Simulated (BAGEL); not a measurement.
**[B2H3Cl2]− (SMILES [BH3-]B(Cl)Cl) at HF/3-21G (density fitting with qzvpp-jkfit)**

What is the vertical singlet–triplet gap of [B2H3Cl2]− at HF/3-21G (density fitting with qzvpp-jkfit)? 

The results are computed with BAGEL 1.2.2.

## 1. The molecule

[B2H3Cl2]− has 7 atoms, charge -1, and is taken as a singlet. As SMILES, `[BH3-]B(Cl)Cl`. The shape is that of a GFN2-xTB optimisation.

Bond lengths: B1–B2 1.676 Å, B2–Cl3 1.771 Å, B2–Cl4 1.769 Å, B1–H5 1.220 Å, B1–H6 1.220 Å, B1–H7 1.215 Å. Angles: B1–B2–Cl3 126.7°, B1–B2–Cl4 124.1°, Cl3–B2–Cl4 109.2°, B2–B1–H5 109.2°, B2–B1–H6 109.0°, B2–B1–H7 113.6°, H5–B1–H6 106.4°, H5–B1–H7 109.2°, H6–B1–H7 109.1°.

## 2. The energy at HF/3-21G (density fitting with qzvpp-jkfit)

input.json reads:

```json
{ "bagel": [

{
  "title": "molecule",
  "basis": "3-21g",
  "df_basis": "qzvpp-jkfit",
  "angstrom": true,
  "geometry": [
    { "atom": "B", "xyz": [   -0.479780,    0.669680,   -0.082260 ] },
    { "atom": "B", "xyz": [    0.522430,   -0.660920,    0.105330 ] },
    { "atom": "Cl", "xyz": [    2.144940,   -0.673080,    0.815080 ] },
    { "atom": "Cl", "xyz": [    0.095170,   -2.302260,   -0.398440 ] },
    { "atom": "H", "xyz": [   -1.536600,    0.460280,    0.490250 ] },
    { "atom": "H", "xyz": [   -0.748160,    0.802320,   -1.265090 ] },
    { "atom": "H", "xyz": [    0.001990,    1.703980,    0.335130 ] }
  ]
},
{ "title": "hf", "charge": -1 },
{ "title": "print", "file": "orbitals.molden", "orbitals": true }

]}
```

Launch:

```bash
$ BAGEL_NUM_THREADS=1 BAGEL input.json > input.out
```

What it wrote:

```text
* using 1 threads per process

  ===============================================================
  ===============================================================

  *** Geometry ***

  { "atom" : "B", "xyz" : [     -0.906653,      1.265512,     -0.155449 ] },
  { "atom" : "B", "xyz" : [      0.987250,     -1.248958,      0.199045 ] },
  { "atom" : "Cl", "xyz" : [      4.053349,     -1.271937,      1.540278 ] },
  { "atom" : "Cl", "xyz" : [      0.179845,     -4.350641,     -0.752942 ] },
  { "atom" : "H", "xyz" : [     -2.903753,      0.869803,      0.926438 ] },
  { "atom" : "H", "xyz" : [     -1.413817,      1.516165,     -2.390674 ] },
  { "atom" : "H", "xyz" : [      0.003761,      3.220056,      0.633304 ] },

  Number of auxiliary basis functions:      460

  Since a DF basis is specified, we compute 2- and 3-index integrals:
    o Being stored without compression. Storage requirement is 0.009 GB

  Number of basis functions:       50
  Number of electrons      :       47

    * METHOD: MOLECULE                             0.13

  *** RHF ***

  === Nuclear Repulsion ===
   166.7654892369

      * DIIS with orbital gradients will be used.

  === RHF iteration (3-21g) ===
      0       -965.42376392          0.01375762           0.03
      1       -965.48583946          0.00401393           0.03
      2       -965.49118300          0.00096924           0.03
      3       -965.49173623          0.00025089           0.03
      4       -965.49176795          0.00006387           0.03
      5       -965.49177143          0.00000876           0.03
      6       -965.49177150          0.00000241           0.03
      7       -965.49177150          0.00000055           0.03
      8       -965.49177150          0.00000015           0.03
      9       -965.49177150          0.00000003           0.03
     10       -965.49177150          0.00000001           0.03
     11       -965.49177150          0.00000000           0.03
    * SCF iteration converged.

    * Permanent dipole moment:
           (   -1.306544,     1.773905,    -0.235871) a.u.

    * METHOD: HF                                   0.44

    * METHOD: PRINT                                0.01

  ===============================================================
```

Run time: 0.82 s. Hardware: 1 thread of Arm Neoverse V2, shared host.

## 3. The triplet

input.json reads:

```json
{ "bagel": [

{
  "title": "molecule",
  "basis": "3-21g",
  "df_basis": "qzvpp-jkfit",
  "angstrom": true,
  "geometry": [
    { "atom": "B", "xyz": [      -0.479780,       0.669680,      -0.082260 ] },
    { "atom": "B", "xyz": [       0.522430,      -0.660920,       0.105330 ] },
    { "atom": "Cl", "xyz": [       2.144940,      -0.673080,       0.815080 ] },
    { "atom": "Cl", "xyz": [       0.095170,      -2.302260,      -0.398440 ] },
    { "atom": "H", "xyz": [      -1.536600,       0.460280,       0.490250 ] },
    { "atom": "H", "xyz": [      -0.748160,       0.802320,      -1.265090 ] },
    { "atom": "H", "xyz": [       0.001990,       1.703980,       0.335130 ] }
  ]
},

{
  "title": "uhf",
  "charge": -1,
  "nopen": 2
},

{
  "title": "print",
  "file": "orbitals.molden",
  "orbitals": true
}

]}
```

Launch:

```bash
$ BAGEL_NUM_THREADS=1 BAGEL input.json > input.out
```

What it wrote:

```text
* using 1 threads per process

  ===============================================================
  ===============================================================

  *** Geometry ***

  { "atom" : "B", "xyz" : [     -0.906653,      1.265512,     -0.155449 ] },
  { "atom" : "B", "xyz" : [      0.987250,     -1.248958,      0.199045 ] },
  { "atom" : "Cl", "xyz" : [      4.053349,     -1.271937,      1.540278 ] },
  { "atom" : "Cl", "xyz" : [      0.179845,     -4.350641,     -0.752942 ] },
  { "atom" : "H", "xyz" : [     -2.903753,      0.869803,      0.926438 ] },
  { "atom" : "H", "xyz" : [     -1.413817,      1.516165,     -2.390674 ] },
  { "atom" : "H", "xyz" : [      0.003761,      3.220056,      0.633304 ] },

  Number of auxiliary basis functions:      460

  Since a DF basis is specified, we compute 2- and 3-index integrals:
    o Being stored without compression. Storage requirement is 0.009 GB

  Number of basis functions:       50
  Number of electrons      :       47

    * METHOD: MOLECULE                             0.13

  *** Open-shell HF ***

  === Nuclear Repulsion ===
   166.7654892369

      * DIIS with orbital gradients will be used.

  === UHF iteration (3-21g) ===
      0       -965.28188686          0.02135883           0.06
      1       -965.34097673          0.00732504           0.06
      2       -965.35020435          0.00302689           0.06
      3       -965.35291753          0.00156812           0.06
      4       -965.35367119          0.00036695           0.06
      5       -965.35377145          0.00011898           0.06
      6       -965.35379012          0.00004582           0.06
      7       -965.35379336          0.00002966           0.06
      8       -965.35379437          0.00001177           0.06
      9       -965.35379451          0.00000602           0.06
     10       -965.35379457          0.00000270           0.07
     11       -965.35379458          0.00000091           0.06
     12       -965.35379458          0.00000021           0.06
     13       -965.35379458          0.00000010           0.06
     14       -965.35379458          0.00000006           0.06
     15       -965.35379458          0.00000004           0.06
     16       -965.35379458          0.00000002           0.06
     17       -965.35379458          0.00000001           0.06
    * SCF iteration converged.

    * S^2 (UHF) is 2.0137

    * Permanent dipole moment:
           (   -0.547831,     0.674977,    -0.111176) a.u.

    * METHOD: UHF                                  1.18

    * METHOD: PRINT                                0.01

  ===============================================================
```

Run time: 1.6 s. Hardware: 1 thread of Arm Neoverse V2, shared host.

## 4. Results

At HF/3-21G (density fitting with qzvpp-jkfit):

| quantity | value |
| --- | --- |
| singlet: total energy | -965.49177 Eh |
| singlet: HOMO energy | -5.55 eV |
| singlet: LUMO energy | 7.68 eV |
| singlet: HOMO–LUMO gap (to an unbound level, set by the basis) | 13.24 eV |
| triplet: total energy | -965.35379 Eh |
| triplet: ⟨S²⟩ | 2.014 |
| vertical energy of the triplet above the singlet | 3.755 eV |

What this shows: At this shape the triplet lies 3.75 eV (87 kcal/mol) above the singlet. 
